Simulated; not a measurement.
# SnW: what a guessed cell relaxes into, part 2 of 2

Where does this trial cell of SnW go when cell and atoms are let free?

DFT PBE, scalar-relativistic, plane waves, PAW. The steps go on from the part before.

## 4. Full relaxation

The end of the coarse run is made exact in the group found at a tolerance of 0.06 Å and reduced to its primitive cell.

Input file input.yaml:

```yaml
crystal:
  lattice:
    - [0.0, 3.0925430726, 3.0925430726]
    - [3.0925430726, 0.0, 3.0925430726]
    - [3.0925430726, 3.0925430726, 0.0]
  atoms:
    - { symbol: Sn, position: [0.75, 0.75, 0.75] }
    - { symbol: W, position: [0.0, 0.0, 0.0] }
basis:
  ecutwfc: 420
kpoints:
  mp_grid: { grid: [16, 16, 16] }
hamiltonian:
  xc: pbe
scf:
  occupations: { method: gaussian, width: 0.1 }
output:
  forces: true
  stress: true
  eigenvalues: true
  write_density: true
  write_potential: true
  elf: true
  volumetric_format: npy
relax:
  adjacent_minimum: "off"
  f_tol: 0.01
  max_steps: 80
  cell: { stress_tol: 0.05 }
```

Launch:

```bash
> dft run input.yaml --threads 1 --pin off --max-ram 2560MiB --backend cpu --events-out ev --progress --plain --runs-dir out
```

Log:

```text
Warning: RAYON_NUM_THREADS=1 ignored (pool sized by the plan → 1); use --threads N
Engine: dft, aarch64-unknown-linux-gnu
Pseudopotentials: kind: paw
Pseudopotential: Sn, paw, valence charge 14, recommended cutoff 420 eV (normal), Sn.paw
Pseudopotential: W, paw, valence charge 14, recommended cutoff 420 eV (normal), W.paw
Functional definition: PBE
  parameter kappa = 0.804
  parameter beta = 0.06672455060314922
  exchange = pbe_x(kappa = kappa, mu = beta*pi^2/3)
  correlation = pbe_c(beta = beta)
Crystal: 2 atoms, lattice volume = 59.153 Å³
Basis set: ecut = 420 eV, 1139 PW (Γ), exchange–correlation on 60×60×60 points (8 copies of the dense FFT grid, shifted against one another)
Bands: 18, of which v1, the nominal top of the filled ones, is band 14 counted from 1 (13 counted from 0)
Symmetry: 24 space group operations
Space group: F-43m (ITA 216), of the structure as read, at distance tolerance 3.9e-5 Å
k-points: 145 of 4096 (time reversal used)
Non-local potential: Sn, projectors of the file, l = 0: 2, l = 1: 2, l = 2: 2, l = 3: 2
Non-local potential: W, projectors of the file, l = 0: 3, l = 1: 2, l = 2: 2, l = 3: 1
PAW form: soft (Blöchl's): semilocal exchange-correlation on the pseudo side does not see the compensation charge
PAW one-centre angular grid: Sn, 590 points (default); XC on 64 Gauss nodes
PAW one-centre angular grid: W, 590 points (default); XC on 64 Gauss nodes
Initial density: superposition of atomic densities (neutral atoms: chi_scale 0, normalization atom), corrected by the library's trained network
Initial wavefunctions: pseudopotential atomic-orbital guess
Functional: x = pbe(κ = 0.804, μ = 0.2195149727645171), c = pbe(β = 0.06672455060314922)
SCF iter   1: F=—  HF=-16404.606981 eV  |F-HF|=—  |Δ(HF+E_count)|=         —  Δρ=5.65e-3  dr2=1.17e-2  ethr=1.77e-3  ⟨swp⟩=5.9  Hψ=14028  notcnv=0
preconditioner: auto → Kerker (q_TF=auto, 2.409 Å⁻¹)  [metal: Δε(μ)=0.005 eV  Ē_g=13.573 eV  σ=0.100 eV  W_gap=0.03  n_scr=14 (ndim 8)  ℏωp=21.6 eV  f_vac=0.010  D(μ)=4.17/eV (n_scr^D=58)]
SCF iter   2: F=—  HF=-16404.606247 eV  |F-HF|=—  |Δ(HF+E_count)|=   7.34e-4  Δρ=3.06e-3  dr2=2.32e-3  ethr=4.16e-5  ⟨swp⟩=1.2  Hψ=3856  notcnv=0
SCF iter   3: F=—  HF=-16404.606506 eV  |F-HF|=—  |Δ(HF+E_count)|=   2.59e-4  Δρ=7.40e-4  dr2=2.72e-4  ethr=8.27e-6  ⟨swp⟩=1.1  Hψ=2619  notcnv=0
SCF iter   4: F=—  HF=-16404.606549 eV  |F-HF|=—  |Δ(HF+E_count)|=   4.29e-5  Δρ=1.84e-4  dr2=2.80e-5  ethr=9.71e-7  ⟨swp⟩=2.1  Hψ=3222  notcnv=0
SCF iter   5: F=—  HF=-16404.606559 eV  |F-HF|=—  |Δ(HF+E_count)|=   1.07e-5  Δρ=5.96e-5  dr2=3.30e-6  ethr=1.00e-7  ⟨swp⟩=2.6  Hψ=3951  notcnv=0
SCF iter   6: F=—  HF=-16404.606560 eV  |F-HF|=—  |Δ(HF+E_count)|=   1.54e-7  Δρ=2.52e-5  dr2=5.73e-7  ethr=1.18e-8  ⟨swp⟩=2.1  Hψ=3883  notcnv=0
SCF iter   7: F=-16404.606560 eV  HF=-16404.606560 eV  |F-HF|=1.89e-8  |Δ(HF+E_count)|=   3.09e-7  Δρ=7.18e-6  dr2=4.91e-8  ethr=3.57e-10  ⟨swp⟩=11.0  Hψ=19261  notcnv=0
SCF 1 converged in 7 iterations: F = -16404.606560 eV  dr2 = 4.91e-8
relax step   1: F+E_penalty+E_count = -16404.60655994 eV  Δ(F+E_penalty+E_count) = +0.000e0 eV  max|allowed force component| = 2.035e-16 eV/Å  Δτ_max = 0.0000 Å  P = +0.068 GPa  Ω = 59.153 Å³  (7 SCF iters, dr2 threshold 1.00e-7 eV, accepted)
Crystal: 2 atoms, lattice volume = 59.269 Å³
Initial density: handed on by an earlier stage of this run
Initial wavefunctions: those handed on with the density
iter 1 solved again at ethr=1.12e-8 eV; its pass at ethr=3.10e-3 eV (dr2=3.13e-6 eV) is discarded
SCF iter   1: F=—  HF=-16404.606528 eV  |F-HF|=—  |Δ(HF+E_count)|=         —  Δρ=4.36e-5  dr2=1.05e-6  ethr=1.12e-8  ⟨swp⟩=3.0  Hψ=15452  notcnv=0
preconditioner: auto → Kerker (q_TF=auto, 2.408 Å⁻¹)  [metal: Δε(μ)=0.006 eV  Ē_g=13.517 eV  σ=0.100 eV  W_gap=0.04  n_scr=14 (ndim 8)  ℏωp=21.6 eV  f_vac=0.008  D(μ)=4.24/eV (n_scr^D=58)]
SCF iter   2: F=—  HF=-16404.606531 eV  |F-HF|=—  |Δ(HF+E_count)|=   3.27e-6  Δρ=2.76e-5  dr2=4.86e-7  ethr=3.73e-9  ⟨swp⟩=1.0  Hψ=2610  notcnv=0
SCF iter   3: F=—  HF=-16404.606531 eV  |F-HF|=—  |Δ(HF+E_count)|=   2.72e-8  Δρ=5.77e-6  dr2=4.61e-8  ethr=1.74e-9  ⟨swp⟩=2.0  Hψ=2816  notcnv=0
SCF iter   4: F=-16404.606531 eV  HF=-16404.606531 eV  |F-HF|=3.10e-9  |Δ(HF+E_count)|=   3.30e-9  Δρ=2.50e-6  dr2=4.72e-9  ethr=4.18e-11  ⟨swp⟩=8.8  Hψ=15833  notcnv=0
SCF 2 converged in 4 iterations: F = -16404.606531 eV  dr2 = 4.72e-9
relax step   2: F+E_penalty+E_count = -16404.60653125 eV  Δ(F+E_penalty+E_count) = +2.869e-5 eV  max|allowed force component| = 1.457e-16 eV/Å  Δτ_max = 0.0000 Å  P = -0.076 GPa  Ω = 59.269 Å³  energy of the carried Pulay correction = -2.595e-5 eV  (4 SCF iters, dr2 threshold 1.17e-8 eV, rejected (line search))
Crystal: 2 atoms, lattice volume = 59.208 Å³
iter 1 solved again at ethr=2.96e-9 eV; its pass at ethr=3.10e-3 eV (dr2=8.28e-7 eV) is discarded
SCF iter   1: F=—  HF=-16404.606556 eV  |F-HF|=—  |Δ(HF+E_count)|=         —  Δρ=2.45e-5  dr2=3.13e-7  ethr=2.96e-9  ⟨swp⟩=3.0  Hψ=15459  notcnv=0
preconditioner: auto → Kerker (q_TF=auto, 2.408 Å⁻¹)  [metal: Δε(μ)=0.006 eV  Ē_g=13.520 eV  σ=0.100 eV  W_gap=0.04  n_scr=14 (ndim 8)  ℏωp=21.6 eV  f_vac=0.008  D(μ)=4.23/eV (n_scr^D=58)]
SCF iter   2: F=—  HF=-16404.606559 eV  |F-HF|=—  |Δ(HF+E_count)|=   3.19e-6  Δρ=1.51e-5  dr2=1.26e-7  ethr=1.12e-9  ⟨swp⟩=1.0  Hψ=2611  notcnv=0
SCF iter   3: F=—  HF=-16404.606559 eV  |F-HF|=—  |Δ(HF+E_count)|=   1.40e-8  Δρ=3.36e-6  dr2=1.47e-8  ethr=4.51e-10  ⟨swp⟩=2.0  Hψ=2894  notcnv=0
SCF iter   4: F=—  HF=-16404.606559 eV  |F-HF|=—  |Δ(HF+E_count)|=   1.44e-9  Δρ=1.40e-6  dr2=1.79e-9  ethr=5.24e-11  ⟨swp⟩=2.0  Hψ=3262  notcnv=0
SCF iter   5: F=—  HF=-16404.606559 eV  |F-HF|=—  |Δ(HF+E_count)|=   1.12e-9  Δρ=4.31e-7  dr2=1.77e-10  ethr=6.39e-12  ⟨swp⟩=2.1  Hψ=3381  notcnv=0
SCF iter   6: F=-16404.606559 eV  HF=-16404.606559 eV  |F-HF|=0.00e0  |Δ(HF+E_count)|=  1.20e-10  Δρ=1.64e-7  dr2=1.88e-11  ethr=1.00e-12  ⟨swp⟩=5.1  Hψ=12996  notcnv=0
SCF 3 converged in 6 iterations: F = -16404.606559 eV  dr2 = 1.88e-11
relax step   3: F+E_penalty+E_count = -16404.60655945 eV  Δ(F+E_penalty+E_count) = +4.929e-7 eV  max|allowed force component| = 1.145e-16 eV/Å  Δτ_max = 0.0000 Å  P = +0.000 GPa  Ω = 59.208 Å³  energy of the carried Pulay correction = -1.228e-5 eV  (6 SCF iters, accepted)
Initial wavefunctions: pseudopotential atomic-orbital guess (no wavefunctions were taken with the density)
iter 1 solved again at ethr=1.51e-8 eV; its pass at ethr=3.10e-3 eV (dr2=4.24e-6 eV) is discarded
SCF iter   1: F=—  HF=-16404.606568 eV  |F-HF|=—  |Δ(HF+E_count)|=         —  Δρ=1.34e-6  dr2=2.34e-10  ethr=1.51e-8  ⟨swp⟩=3.9  Hψ=22457  notcnv=0
SCF iter   2: F=—  HF=-16404.606571 eV  |F-HF|=—  |Δ(HF+E_count)|=   3.40e-6  Δρ=7.07e-7  dr2=7.04e-11  ethr=1.00e-12  ⟨swp⟩=3.7  Hψ=5933  notcnv=0
SCF iter   3: F=-16404.606571 eV  HF=-16404.606571 eV  |F-HF|=1.46e-11  |Δ(HF+E_count)|=  2.18e-11  Δρ=3.15e-7  dr2=1.48e-11  ethr=1.00e-12  ⟨swp⟩=5.7  Hψ=12941  notcnv=0
SCF 4 converged in 3 iterations: F = -16404.606571 eV  dr2 = 1.48e-11
relax step   4: F+E_penalty+E_count = -16404.60657113 eV  Δ(F+E_penalty+E_count) = -1.169e-5 eV  max|allowed force component| = 1.156e-16 eV/Å  Δτ_max = 0.0000 Å  P = -0.000 GPa  Ω = 59.208 Å³  stress off target by 3.21e-5 GPa  SCF on the basis re-selected at this cell (its energy is not comparable with the rows above)  (3 SCF iters)
basis re-selected at this cell: Δ(F+E_penalty+E_count) = -1.169e-5 eV, ΔP = -0.000 GPa vs the last step (what re-selecting the basis moved, of the pressure what is left beyond the Pulay correction that the steps carried, after the strain that the cell walked since its last selection, with what the two solves' SCF thresholds leave and, on support functions, any second-order correction that the steps lacked; it is no measure of the basis error at this ecutwfc). This SCF's stress stands 3.21e-5 GPa from its target on what of the cell is left free (relax.cell.stress_tol is 5.00e-2 GPa) and its largest allowed force component is 1.16e-16 eV/Å (relax.f_tol is 1.00e-2 eV/Å): within both
SCF converged after 3 iterations
Free energy (F): -16404.606571 eV
Harris-Foulkes:  -16404.606571 eV  (|F-HF|=1.46e-11)
Internal energy: -16404.585413 eV  (E = F + TS)
E sigma→0 (E₀):  -16404.595992 eV
Entropy (-TS):   -0.021158 eV (-10.579 meV/atom)
Fermi energy:    9.389573 eV
--- Per-component energies (eV) ---
  E_band       = -347.229562
  E_kinetic    = 633.248601
  E_local      = -2273.942996  (includes V_loc(G=0)·N_el)
  E_nonlocal   = -27.248898
  E_hartree    = 1066.875736
  E_xc         = -644.595421
  E_vxc        = -328.612500  (∫ρ·V_xc dr)
  E_paw        = -12701.620671  (= ΣΔE_a)
  E_vpaw       = -484.425101  (= ΣTr[D̂ρ^β])
  E_aug_tail   = -0.000061  (compensation charges beyond the density's cutoff)
  E_ewald      = -2457.301703
  E_smearing   = -0.021158  (= −TS)
  E_closure    = 0.000000  (closes the sum)
  Σ components = -16404.606571   (vs F -16404.606571, Δ=0.00e0)
--- Forces (eV/Å), atoms counted from 1 ---
  atom   1  Sn     0.00000000    -0.00000000     0.00000000
  atom   2  W     -0.00000000     0.00000000    -0.00000000
  max |Σ_I F_I| component: 1.20e-16 eV/Å
--- Stress (GPa, compression-positive) ---
       -0.000032       0.000000      -0.000000
       -0.000000      -0.000032       0.000000
       -0.000000      -0.000000      -0.000032
  P = ⅓ Tr σ = -0.0000 GPa (-0.000 kbar)
--- Band table (eV; the first three rows and the last of 145) ---
  k-point 0: bands = ["-64.6015", "-28.8563", "-28.8563", "-28.8563", "-11.1048", "-11.1048", "-11.1048", "-11.0665", "-11.0665", "0.6296", "7.3711", "7.3711", "7.3711", "9.3980", "9.3980", "13.9181", "16.2431", "16.2431"]
  k-point 1: bands = ["-64.6015", "-28.8566", "-28.8564", "-28.8564", "-11.1056", "-11.1050", "-11.1050", "-11.0663", "-11.0663", "0.6721", "7.3166", "7.3886", "7.3886", "9.3865", "9.3865", "13.9644", "15.4144", "15.9340"]
  k-point 2: bands = ["-64.6015", "-28.8573", "-28.8564", "-28.8564", "-11.1078", "-11.1055", "-11.1055", "-11.0656", "-11.0656", "0.7969", "7.1674", "7.4371", "7.4371", "9.3598", "9.3598", "13.7948", "14.6603", "15.5029"]
  k-point 144: bands = ["-64.6013", "-28.8615", "-28.8603", "-28.8581", "-11.1220", "-11.1187", "-11.1092", "-11.0618", "-11.0575", "2.7354", "6.4919", "6.8536", "8.5722", "8.9012", "9.5211", "9.6552", "10.7417", "11.8281"]
--- Relaxed structure (3 steps of the walk, 2 accepted, 1 SCFs on fresh bases) ---
  F+E_penalty+E_count = -16404.60657113 eV   max|allowed force component| = 1.156e-16 eV/Å   (the final SCF, on the basis selected at the relaxed cell)
  cell:  # Å, volume = 59.2080 Å³
    - [-2.241963694474059e-33, 3.0934997674504916, 3.0934997674504916]
    - [3.0934997674504916, -3.948913325494082e-33, 3.0934997674504916]
    - [3.0934997674504916, 3.0934997674504916, 3.184607520559744e-33]
  atoms:
    - { symbol: Sn, position: [0.75, 0.75, 0.75] }
    - { symbol: W, position: [-3.113828812039868e-34, -1.245531524815947e-34, -2.075885874693239e-35] }
```

It took 46 s on 1 thread of Arm Neoverse V2, shared host; peak memory 0.47 GiB.

The steps of the relaxation:

```
step  energy from step 1 (eV/cell)  largest force component (eV/Å)  pressure (GPa)  volume (Å³)
   1                        0.0000                          0.0000            0.07        59.15
   2                        0.0000                          0.0000           -0.08        59.27
   3                        0.0000                          0.0000            0.00        59.21
   4                        0.0000                          0.0000            0.00        59.21
```

Step 1 is the start. Step 4 repeats the geometry before it on a plane-wave basis chosen anew for that cell, so its energy need not be comparable with the rows above. Step 2 was tried and not accepted.

Lengths and angles in the start's conventional setting:

|  | before | after | change |
| --- | --- | --- | --- |
| a (Å) | 6.185 | 6.187 | 0.0 % |
| b (Å) | 6.185 | 6.187 | 0.0 % |
| c (Å) | 6.185 | 6.187 | 0.0 % |
| volume (Å³/atom) | 29.58 | 29.60 | +0.1 % |
| shortest distance (Å) | 2.678 | 2.679 | 0.0 % |
| space group (0.01 Å) | F-43m | F-43m | same |

Forces and stress were held to the start's 24 operations: a distortion of lower symmetry was not tested.

The maps below are laid out on this run's own conventional cell (a, b, c = 6.187, 6.187, 6.187 Å).

Density in a lattice plane of the grid's cell (edges 6.19 and 6.19 Å, at 0.000 of the third edge), which holds W.

Ten even steps from ' ' (0.02 e/Å³) to '@' (4.99 e/Å³):
```
@@@@##::                                  ::##@@
##++--..                                  ..--++
......                                      ....
                                                
                                                
                                                
                    ..........                  
                  ..--++##++--..                
                  ::##@@@@@@##::                
                ..--%%@@##@@%%--..              
                  ::##@@@@@@##::                
                  ..--++##++--..                
                    ..........                  
                                                
                                                
                                                
......                                      ....
##++--..                                  ..--++
@@@@##::                                  ::##@@
##@@%%--..                              ..--%%@@
```
Columns run along the first of these edges and rows up along the second, over one cell in 24 and 20 even steps from the bottom left corner. Atoms in the plane (fractional): W at (0.00, 0.00), W at (0.50, 0.50).

ELF in the same plane.

Ten even steps from ' ' (0.00) to '@' (0.68):
```
++%%@@##--::----::..          ..::----::--##@@%%
@@@@##==--======--::..      ..::--======--==##@@
====----==****++==--::......::--==++****==----==
::::--==********++==--::::::--==++********==--::
::--==++**********++==--::--==++**********++==--
::::--==++********==--::::::--==********++==--::
....::--==++****==----======----==****++==--::..
    ..::--======--==##@@@@@@##==--======--::..  
      ..::----::--##@@%%++%%@@##--::----::..    
      ....::::::--%%@@--  --@@%%--::::::....    
      ..::----::--##@@%%++%%@@##--::----::..    
    ..::--======--==##@@@@@@##==--======--::..  
....::--==++****==----======----==****++==--::..
::::--==++********==--::::::--==********++==--::
::--==++**********++==--::--==++**********++==--
::::--==********++==--::::::--==++********==--::
====----==****++==--::......::--==++****==----==
@@@@##==--======--::..      ..::--======--==##@@
++%%@@##--::----::..          ..::----::--##@@%%
  --@@%%--::::::....          ....::::::--%%@@--
```
Columns run along the first of these edges and rows up along the second, over one cell in 24 and 20 even steps from the bottom left corner. Atoms in the plane (fractional): W at (0.00, 0.00), W at (0.50, 0.50).

Both are smooth fields of the valence electrons: close to the nuclei they are not physical.

The highest ELF values outside the cores: 0.55 on the W–Sn line, 1.3 Å from W.

## 5. Changed: scf.algorithm direct_min

Input file input.yaml:

```yaml
crystal:
  lattice:
    - [0.0, 3.0934997675, 3.0934997675]
    - [3.0934997675, 0.0, 3.0934997675]
    - [3.0934997675, 3.0934997675, 0.0]
  atoms:
    - { symbol: Sn, position: [0.75, 0.75, 0.75] }
    - { symbol: W, position: [0.0, 0.0, 0.0] }
basis:
  ecutwfc: 420
kpoints:
  mp_grid: { grid: [16, 16, 16] }
hamiltonian:
  xc: pbe
scf:
  occupations: { method: gaussian, width: 0.1 }
  algorithm: direct_min
output:
  forces: true
  eigenvalues: true
  stress: true
```

Launch:

```bash
> dft run input.yaml --threads 1 --pin off --max-ram 2560MiB --backend cpu --events-out ev --progress --plain --runs-dir out
```

Log, cut to the lines that bear on the results:

```text
Warning: RAYON_NUM_THREADS=1 ignored (pool sized by the plan → 1); use --threads N
[...]
[... 4 set-up lines as earlier in the session ...]
[...]
Crystal: 2 atoms, lattice volume = 59.208 Å³
Basis set: ecut = 420 eV, 1139 PW (Γ), exchange–correlation on 60×60×60 points (8 copies of the dense FFT grid, shifted against one another)
Bands: 18, of which v1, the nominal top of the filled ones, is band 14 counted from 1 (13 counted from 0)
[... 2 set-up lines as earlier in the session ...]
k-points: 145 of 4096 (time reversal used)
[...]
SCF converged after 6 iterations
Stability not checked: this state was not tested for a lower state beside it, because a direct minimisation reached the state, and no test of it is asked (direct_minimisation; see scf.lower_state_search)
Free energy (F): -16404.606571 eV
[...]
E sigma→0 (E₀):  -16404.595992 eV
Entropy (-TS):   -0.021158 eV (-10.579 meV/atom)
Fermi energy:    9.389569 eV
[...]
--- Forces (eV/Å), atoms counted from 1 ---
  atom   1  Sn     0.00000000    -0.00000000    -0.00000000
  atom   2  W     -0.00000000     0.00000000    -0.00000000
[...]
--- Stress (GPa, compression-positive) ---
       -0.000080      -0.000000      -0.000000
       -0.000000      -0.000080       0.000000
       -0.000000      -0.000000      -0.000080
  P = ⅓ Tr σ = -0.0001 GPa (-0.001 kbar)
--- Band table (eV; the first three rows and the last of 145) ---
  k-point 0: bands = ["-64.6015", "-28.8563", "-28.8563", "-28.8563", "-11.1048", "-11.1048", "-11.1048", "-11.0665", "-11.0665", "0.6296", "7.3711", "7.3711", "7.3711", "9.3980", "9.3980", "13.9181", "16.2431", "16.2431"]
[...]
```

It took 27 s on 1 thread of Arm Neoverse V2, shared host; peak memory 0.59 GiB.

| run | ending | energy change | pressure (GPa) | gap (eV) | force (eV/Å) | cycles | time |
| --- | --- | --- | --- | --- | --- | --- | --- |
| step 4 | converged | 0 | 0.0 | 0.00 | 0.00 | - | 46 s |
| variant | converged | 0.0 meV/atom | 0.0 | 0.00 | 0.00 | 6 | 27 s |

With the changed solver the energy agrees within 0.5 meV/atom.

## 6. Results

What follows sums up all 2 parts. Changes of volume or cell count from the first structure of part 1.

| quantity | value |
| --- | --- |
| symmetry at the end (tolerance 0.05 Å) | space group F-43m (No. 216) |
| conventional cell | a = 6.187 Å, b = 6.187 Å, c = 6.187 Å, α = 90.00°, β = 90.00°, γ = 90.00° |
| volume | 29.60 Å³/atom |
| energy over the elements, grey Sn | +2.22 eV/atom |
| gap on the mesh | none (metal) |

**Reading.** The space group F-43m (No. 216) is kept, and the volume per atom grows by 22.4 % from the first guess. The formation energy is positive, so the separate elements lie lower. No finished test with a distortion of lower symmetry is shown, so the end may be a saddle point. The runs treat W without spin-orbit coupling.
